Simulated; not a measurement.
## Nudged elastic band run: Th$_{8}$HS$_{8}$F

input.yaml

```yaml
crystal:
  lattice:
    - [5.671, 0.0, 0.0]
    - [0.0, 5.671, 0.0]
    - [0.0, 0.0, 21.5065]
  atoms:
    - { symbol: Th, position: [0.5, 0.0, 0.0464976] }
    - { symbol: S, position: [0.0, 0.0, 0.0464976] }
    - { symbol: Th, position: [0.5013481, 0.50202333, 0.17801275] }
    - { symbol: S, position: [0.00142763, 0.49886022, 0.17828092] }
    - { symbol: Th, position: [0.00146193, -0.00087925, 0.17817765] }
    - { symbol: S, position: [0.50159596, 0.00189871, 0.17749366] }
    - { symbol: Th, position: [0.0, 0.5, 0.0464976] }
    - { symbol: S, position: [0.5, 0.5, 0.0464976] }
    - { symbol: Th, position: [0.50200911, -0.002222, 0.3110762] }
    - { symbol: S, position: [0.00196594, 0.00178557, 0.30554538] }
    - { symbol: Th, position: [0.50220269, 0.49571315, 0.42898239] }
    - { symbol: S, position: [0.00222247, 0.49341786, 0.4641073] }
    - { symbol: Th, position: [0.0021166, -0.00210212, 0.43073823] }
    - { symbol: S, position: [0.5021536, -0.0042772, 0.45437764] }
    - { symbol: Th, position: [0.00206846, 0.50081109, 0.30989241] }
    - { symbol: S, position: [0.50208556, 0.49800802, 0.30529122] }
    - { symbol: F, position: [0.00062487, 0.88130961, 0.55259845] }
    - { symbol: H, position: [-0.00022979, 0.71729559, 0.53716207] }
basis:
  ecutwfc: 420.0
kpoints:
  mp_grid: { grid: [2, 2, 1] }
hamiltonian:
  xc: pbe
  dispersion: d3bj
scf:
  occupations: { method: fermi_dirac, width: 0.02 }
  lower_state_search: "off"
neb:
  images: 5
  f_tol: 0.03
  initial_path: idpp
  max_iterations: 10
  optimiser: fire
  spring: 10.0
  constraints: [{ sites: [0, 1, 6, 7] }]
  final_atoms:
    - { symbol: Th, position: [0.5, 0.0, 0.04649757] }
    - { symbol: S, position: [0.0, 0.0, 0.04649757] }
    - { symbol: Th, position: [0.50720266, 0.5219183, 0.17954513] }
    - { symbol: S, position: [0.00743791, 0.48180663, 0.17545395] }
    - { symbol: Th, position: [0.0086016, -0.01777915, 0.17961381] }
    - { symbol: S, position: [0.50973533, 0.02276069, 0.1754152] }
    - { symbol: Th, position: [0.0, 0.5, 0.04649757] }
    - { symbol: S, position: [0.5, 0.5, 0.04649757] }
    - { symbol: Th, position: [0.50525927, -0.01637342, 0.3072388] }
    - { symbol: S, position: [0.00531377, 0.02612131, 0.31297333] }
    - { symbol: Th, position: [0.50699653, 0.55105439, 0.44569655] }
    - { symbol: S, position: [0.00292532, 0.44402433, 0.43654174] }
    - { symbol: Th, position: [0.00860227, -0.04572992, 0.44560451] }
    - { symbol: S, position: [0.51275763, 0.06140738, 0.43649415] }
    - { symbol: Th, position: [0.00791402, 0.52182052, 0.30730321] }
    - { symbol: S, position: [0.50806247, 0.47946206, 0.31300632] }
    - { symbol: F, position: [0.25801421, 0.75329858, 0.51794244] }
    - { symbol: H, position: [-0.24192782, 0.75250028, 0.50707458] }
  order_check: false
```

Launched with:

```bash
$ dft run input.yaml --threads 2 --pin off --max-ram 5120MiB --backend cpu --events-out ev --progress --plain --runs-dir out
```

Output, in part (warnings, iteration lines):

```
NEB end point (image 0): max|allowed force component| = 1.987e-2 eV/Å (the criterion of neb.relax_end_points is 1.000e-2)
NEB end point (image 6): max|allowed force component| = 2.950e-2 eV/Å (the criterion of neb.relax_end_points is 1.000e-2)
NEB iter   1: max|band force component| = 2.779e0 eV/Å  barrier→ = 1.3195 eV  barrier← = 3.2544 eV  Δτ_max = 0.0420 Å  (108 SCF iters)
NEB iter   2: max|band force component| = 2.546e0 eV/Å  barrier→ = 1.1976 eV  barrier← = 3.1325 eV  Δτ_max = 0.0805 Å  (49 SCF iters)
NEB iter   3: max|band force component| = 2.086e0 eV/Å  barrier→ = 0.9953 eV  barrier← = 2.9301 eV  Δτ_max = 0.1120 Å  (57 SCF iters)
NEB iter   4: max|band force component| = 1.629e0 eV/Å  barrier→ = 0.7888 eV  barrier← = 2.7237 eV  Δτ_max = 0.0287 Å  (60 SCF iters)
NEB iter   5: max|band force component| = 1.465e0 eV/Å  barrier→ = 0.7611 eV  barrier← = 2.6959 eV  Δτ_max = 0.0537 Å  (45 SCF iters)
NEB iter   6: max|band force component| = 1.233e0 eV/Å  barrier→ = 0.7172 eV  barrier← = 2.6521 eV  Δτ_max = 0.0204 Å  (51 SCF iters)
NEB iter   7: max|band force component| = 1.146e0 eV/Å  barrier→ = 0.7044 eV  barrier← = 2.6393 eV  Δτ_max = 0.0395 Å  (41 SCF iters)
NEB iter   8: max|band force component| = 9.771e-1 eV/Å  barrier→ = 0.6805 eV  barrier← = 2.6153 eV  Δτ_max = 0.0163 Å  (46 SCF iters)
NEB iter   9: max|band force component| = 9.112e-1 eV/Å  barrier→ = 0.6690 eV  barrier← = 2.6038 eV  Δτ_max = 0.0317 Å  (38 SCF iters)
NEB iter  10: max|band force component| = 7.991e-1 eV/Å  barrier→ = 0.6476 eV  barrier← = 2.5825 eV  Δτ_max = 0.0451 Å  (42 SCF iters)
Error: NEB band did not converge after 10 iterations: max|band force component| = 7.99e-1 eV/Å (threshold 3.0e-2); raise `neb.max_iterations` in a new run, which can start from the last band evaluated (`neb.initial_path`, with `crystal.atoms` and `neb.final_atoms` set to its first and last images), …
```

It did not converge within its limit. The band didn't meet its force threshold, so its energies are provisional: the largest band force was still 0.80 eV/Å, and over the last iterations the top moved between 0.65 and 0.68 eV. Limits of this set-up: coarse k mesh, slab without dipole correction, a typed lattice constant that wasn't relaxed here.

Final band (atoms are numbered from 1 in the order of the input):

```json
{"image": "0", "path coordinate (Å)": "0.00", "energy (eV)": "0.00", "F17–H18 (Å)": "0.99", "Th11–F17 (Å)": "4.45", "Th11–H18 (Å)": "3.87"}
{"image": "1", "path coordinate (Å)": "0.47", "energy (eV)": "0.21", "F17–H18 (Å)": "1.01", "Th11–F17 (Å)": "4.16", "Th11–H18 (Å)": "3.58"}
{"image": "2", "path coordinate (Å)": "0.95", "energy (eV)": "0.65", "F17–H18 (Å)": "1.38", "Th11–F17 (Å)": "3.99", "Th11–H18 (Å)": "3.19"}
{"image": "3", "path coordinate (Å)": "1.45", "energy (eV)": "-0.61", "F17–H18 (Å)": "1.85", "Th11–F17 (Å)": "3.77", "Th11–H18 (Å)": "2.79"}
{"image": "4", "path coordinate (Å)": "1.96", "energy (eV)": "-1.40", "F17–H18 (Å)": "2.22", "Th11–F17 (Å)": "3.33", "Th11–H18 (Å)": "2.49"}
{"image": "5", "path coordinate (Å)": "2.46", "energy (eV)": "-1.72", "F17–H18 (Å)": "2.49", "Th11–F17 (Å)": "2.79", "Th11–H18 (Å)": "2.35"}
{"image": "6", "path coordinate (Å)": "2.92", "energy (eV)": "-1.93", "F17–H18 (Å)": "2.84", "Th11–F17 (Å)": "2.39", "Th11–H18 (Å)": "2.25"}
```

The run took 23 min on 2 threads of AMD EPYC 7571 (shared host), peak memory 2 GiB.
